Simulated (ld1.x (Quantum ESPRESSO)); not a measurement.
# Pseudopotential generation for hydrogen: ultrasoft, PBEsol

Aim: build the potential from the settings below, then test how well it stands in for the atom: other configurations, scattering, ghost states and the plane-wave cutoff that it needs.

The numbers are computed with ld1.x (Quantum ESPRESSO) 7.5 (PBEsol, scalar-relativistic, spin-unpolarised reference atom).

### Step 1. Starting point

Typed settings, in words:

```
element                 : hydrogen (H, Z = 1)
type                    : ultrasoft
frozen core             : none
valence charge          : 1
reference configuration : 1s1
partial waves           : 1s (bound): rcut 1.45, rcutus 1.60 bohr; 1s channel at 0.05 Ry: rcut 1.45, rcutus 1.60 bohr; 2p channel at 0.45 Ry: rcut 1.60, rcutus 1.70 bohr; 2p channel at 1.2 Ry: rcut 1.60, rcutus 1.70 bohr
local potential         : all-electron potential smoothed inside 1.25 bohr (lloc = -1)
core correction         : not asked for
augmentation charge     : PSQ, radius 1.05 bohr
```

### Step 2. Generation

The input, H.in:

```
 &input
   title='H', zed=1., rel=1, dft='PBESOL', iswitch=3,
   config='1s1 2p-2',
   nld=2, rlderiv=1.85, eminld=-2.0, emaxld=5.0, deld=0.02
 /
 &inputp
   pseudotype=3, tm=.true., lloc=-1, rcloc=1.25,
   nlcc=.false.,
   which_augfun='PSQ', rmatch_augfun=1.05,
   file_pseudopw='H.UPF', file_wfcaegen='ae.wfc', file_wfcncgen='nc.wfc', file_beta='beta', file_chi='chi', file_wfcusgen='us.wfc'
 /
4
1S  1  0   1.00   0.00  1.45  1.60  0.0
1S  1  0   0.00   0.05  1.45  1.60  0.0
2P  2  1  -2.00   0.45  1.60  1.70  0.0
2P  2  1  -2.00   1.20  1.60  1.70  0.0
 &test
   configts(1)='1s1'
 /
```

Started as:

```console
$ ld1.x < H.in > H.out
```

Output in H.out (without the banner and most projector matrices):

```text
     Program LD1 v.7.5
     --------------------------- All-electron run ----------------------------

     H
     scalar relativistic calculation

     atomic number is  1.00
     dft =PBESOL   lsd =0 sic =0 latt =0  beta=0.20 tr2=1.0E-14
     Exchange-correlation= PBESOL
                           (   1   4  10   8   0   0   0)
     mesh = 929 r(mesh) =  99.48432 a.u. xmin = -7.00 dx = 0.01250
     1 Ry =  13.60569312 eV, c = 137.03599908

     n l     nl                  e(Ry)          e(Ha)          e(eV)
     1 0     1S 1( 1.00)        -0.4654        -0.2327        -6.3320

     final scf error:  8.6E-15 reached in  12 iterations

     Etot =      -0.900064 Ry,      -0.450032 Ha,     -12.246000 eV

     Ekin =       0.871458 Ry,       0.435729 Ha,      11.856796 eV
     Encl =      -1.865461 Ry,      -0.932731 Ha,     -25.380892 eV
     Eh   =       0.573310 Ry,       0.286655 Ha,       7.800273 eV
     Exc  =      -0.479371 Ry,      -0.239686 Ha,      -6.522177 eV

     normalization and overlap integrals

     s(1S/1S) =  1.000000  <r> =   1.6518  <r2> =    3.7265  r(max) =   1.0513

     ------------------------ End of All-electron run ------------------------

     --------------------- Generating US pseudopotential ---------------------

      Generating local potential from pseudized AE potential:
      Matching radius rcloc =   1.2500

      Local pseudo, rcloc= 1.252 Estimated cut-off energy=    14.67 Ry
      Wfc-us  1S rcutus= 1.608  Estimated cut-off energy=    17.92 Ry
      Wfc-us  1S rcutus= 1.608  Estimated cut-off energy=    20.18 Ry
      Wfc-us  2P rcutus= 1.690  Estimated cut-off energy=    24.63 Ry
      Wfc-us  2P rcutus= 1.690  Estimated cut-off energy=    25.64 Ry

     Q pseudized with Bessel functions
     Expected ecutrho=     538.1195 due to l1=  0   l2=  1

     ------------------- End of pseudopotential generation -------------------

     [... the all-electron block is printed once more ...]


     Computing logarithmic derivative in   1.85664
     Computing logarithmic derivative in   1.85664
     Computing the partial wave expansion
     R is outside the sphere for l=    0 j= 0.00
     R is outside the sphere for l=    0 j= 0.00
     R is outside the sphere for l=    1 j= 0.00
     R is outside the sphere for l=    1 j= 0.00

     ---------------------- Testing the pseudopotential ----------------------

     H
     scalar relativistic calculation

     atomic number is  1.00   valence charge is  1.00
     dft =PBESOL   lsd =0 sic =0 latt =0  beta=0.20 tr2=1.0E-14
     mesh = 929 r(mesh) =  99.48432 xmin = -7.00 dx = 0.01250

     n l     nl             e AE (Ry)        e PS (Ry)    De AE-PS (Ry)
     1 0     1S   1( 1.00)       -0.46539       -0.46539        0.00000

     eps = 9.5E-17  iter =  3

     Etot =      -0.900064 Ry,      -0.450032 Ha,     -12.246000 eV
     Etotps =    -0.899321 Ry,      -0.449660 Ha,     -12.235886 eV

     Ekin =       0.690509 Ry,       0.345254 Ha,       9.394852 eV
     Encl =      -1.583981 Ry,      -0.791991 Ha,     -21.551162 eV
     Ehrt =       0.572584 Ry,       0.286292 Ha,       7.790409 eV
     Ecxc =      -0.478491 Ry,      -0.239245 Ha,      -6.510195 eV
     Epseu=      -0.099943 Ry,      -0.049971 Ha,      -1.359789 eV

     ---------------------- End of pseudopotential test ----------------------
```

Wall time 0.35 s (1 thread of Neoverse-V1, shared host). (Generation and the later configuration tests together.)

All-electron and pseudo partial waves u(r) = r·R(r), from the program's wave files:

```tsv
r (bohr)	1s AE	1s PS
0.085	0.1468	0.0941
0.170	0.2695	0.1861
0.255	0.3711	0.2741
0.340	0.4544	0.3561
0.425	0.5217	0.4308
0.510	0.5753	0.4968
0.595	0.6170	0.5533
0.680	0.6486	0.6000
0.765	0.6715	0.6368
0.850	0.6869	0.6640
0.935	0.6960	0.6822
1.020	0.6997	0.6924
1.105	0.6989	0.6958
1.190	0.6942	0.6934
1.275	0.6863	0.6865
1.360	0.6758	0.6761
1.445	0.6631	0.6632
1.530	0.6486	0.6486
1.615	0.6327	0.6327
1.700	0.6156	0.6156
1.785	0.5977	0.5977
1.870	0.5792	0.5792
1.955	0.5602	0.5602
2.040	0.5410	0.5410
2.125	0.5216	0.5216
2.210	0.5023	0.5023
```

### Step 3. Configuration tests

The input, H.test.in:

```
 &input
   title='H', zed=1., rel=1, dft='PBESOL', iswitch=2,
   config='1s1 2p-2'
 /
 &test
   file_pseudo='H.UPF', nconf=2,
   configts(1)='1s1',
   configts(2)='1s0.5'
 /
```

Started as:

```console
$ ld1.x < H.test.in > H.test.out
```

H.test.out, the pseudopotential blocks (excerpt; [...] marks lines left out):

```text
     ---------------------- Testing the pseudopotential ----------------------

     H
     scalar relativistic calculation

     atomic number is  1.00   valence charge is  1.00
     dft =PBESOL   lsd =0 sic =0 latt =0  beta=0.20 tr2=1.0E-14
     mesh = 929 r(mesh) =  99.48432 xmin = -7.00 dx = 0.01250

     n l     nl             e AE (Ry)        e PS (Ry)    De AE-PS (Ry)
     1 0     1S   1( 1.00)       -0.46539       -0.46539        0.00000

     eps = 9.5E-17  iter =  3

     Etot =      -0.900064 Ry,      -0.450032 Ha,     -12.246000 eV
     Etotps =    -0.899321 Ry,      -0.449660 Ha,     -12.235886 eV

     Ekin =       0.690509 Ry,       0.345254 Ha,       9.394852 eV
     Encl =      -1.583981 Ry,      -0.791991 Ha,     -21.551162 eV
     Ehrt =       0.572584 Ry,       0.286292 Ha,       7.790409 eV
     Ecxc =      -0.478491 Ry,      -0.239245 Ha,      -6.510195 eV
     Epseu=      -0.099943 Ry,      -0.049971 Ha,      -1.359789 eV

     ---------------------- End of pseudopotential test ----------------------

     ---------------------- Testing the pseudopotential ----------------------

     H
     [...]
     n l     nl             e AE (Ry)        e PS (Ry)    De AE-PS (Ry)
     1 0     1S   1( 0.50)       -0.91309       -0.91273       -0.00035

     eps = 9.1E-15  iter =  4

     Etot =      -0.557674 Ry,      -0.278837 Ha,      -7.587536 eV
     Etotps =    -0.557065 Ry,      -0.278532 Ha,      -7.579251 eV
     dEtot_ae =       0.342391 Ry
     dEtot_ps =       0.342256 Ry,   Delta E=       0.000134 Ry

     [...]
     ---------------------- End of pseudopotential test ----------------------
```

Energies count from the reference configuration 1s1; the error is all-electron less pseudo.

| valence configuration | charge | ΔE all-electron (eV) | error AE − PS (meV) |
| --- | --- | --- | --- |
| 1s0.5 | +0.5 | 4.658 | +1.8 |

### Step 4. Scattering by logarithmic derivatives

Taken from the files of the generation run. The phase is arctan(r·u′/u) with u = r·R, unwrapped, with energies in Ry. A pole is an energy at which the radial function vanishes at the test radius. The pseudo phase is shifted by a multiple of π to meet the all-electron one at the reference energy. Levels narrower than the energy grid can be missing from the poles. The last column is the largest difference on the grid between −1 and +1 Ry.

| channel | radius (bohr) | reference (Ry) | poles AE | poles PS | window around the reference with phases within 0.05 rad (Ry) | largest difference near zero (rad) |
| --- | --- | --- | --- | --- | --- | --- |
| s | 1.86 | -0.47 | 0.58 | 0.58 | below 3.4 | 0.000 |
| p | 1.86 | 0.45 | 4.47 | 4.47 | the whole range | 0.000 |

Phases (rad) along the scan:

```tsv
E (Ry)	s AE	s PS	p AE	p PS
-2.00	1.093	1.093	1.223	1.223
-1.52	0.957	0.957	1.187	1.187
-1.04	0.624	0.624	1.137	1.137
-0.56	-0.367	-0.367	1.067	1.067
-0.08	-1.223	-1.223	0.959	0.959
0.40	-1.511	-1.511	0.776	0.776
0.88	-1.651	-1.651	0.434	0.434
1.36	-1.750	-1.750	-0.162	-0.162
1.84	-1.843	-1.841	-0.763	-0.763
2.32	-1.952	-1.948	-1.111	-1.111
2.80	-2.110	-2.098	-1.298	-1.298
3.28	-2.386	-2.350	-1.412	-1.412
3.76	-2.916	-2.820	-1.489	-1.489
4.24	-3.620	-3.490	-1.547	-1.547
4.72	-4.074	-3.980	-1.595	-1.595
```

### Step 5. Cutoff and ghost test in a Bessel basis

A separate test, outside the generator: the pseudo-atom's Hamiltonian at the reference potential is diagonalised in spherical Bessel functions j_l(qr) that vanish at 20 bohr, with q² up to the cutoff.

All-electron valence levels (Ry): 1s -0.4654. The lowest levels of each channel (Ry) by cutoff; the last column sums, over occupied levels, occupation times the distance from the level at 400 Ry. A positive value at high cutoff is not a bound level.

```tsv
cutoff (Ry)	s #1	p #1	d #1	f #1	Σ f·Δε (mRy)
8	-0.4532	0.0306	0.0772	0.1193	12.1
10	-0.4597	0.0306	0.0772	0.1193	5.6
12	-0.4630	0.0306	0.0772	0.1193	2.4
15	-0.4645	0.0306	0.0772	0.1193	0.9
18	-0.4652	0.0306	0.0772	0.1193	0.1
21	-0.4653	0.0305	0.0772	0.1193	0.0
400	-0.4654	0.0305	0.0772	0.1193	0.0
```

The sum stays within 10 mRy from 10 Ry and within 1 mRy from 15 Ry. The sum leaves out empty levels, which can need more. Ghost test: no level below the all-electron spectrum of its channel (s, p, d, f tested).

### Step 6. Outcome

| quantity | value |
| --- | --- |
| cutoffs for 10 and 1 mRy, occupied levels | 10 Ry and 15 Ry |
| bound ghosts | none found |
| largest test error (AE − PS) | +1.8 meV, for 1s0.5 |
| largest phase difference near zero energy, channels read | 0.000 rad |
| lowest eigenvalue of the overlap (Bessel basis) | 0.933 (p) |
| density cutoff estimated by the generator | 538 Ry |

In words: By total energies transferability is very good: the largest error is 1.8 meV on 4.7 eV, for 1s0.5. By its cutoff, 10 Ry for the looser tolerance, it is soft on the atom at that tolerance. It is free of bound ghosts as far as tested. Near zero energy the phases of the channels with partial waves agree within 0.001 rad. These are tests on the free atom; a crystal test is still owed.
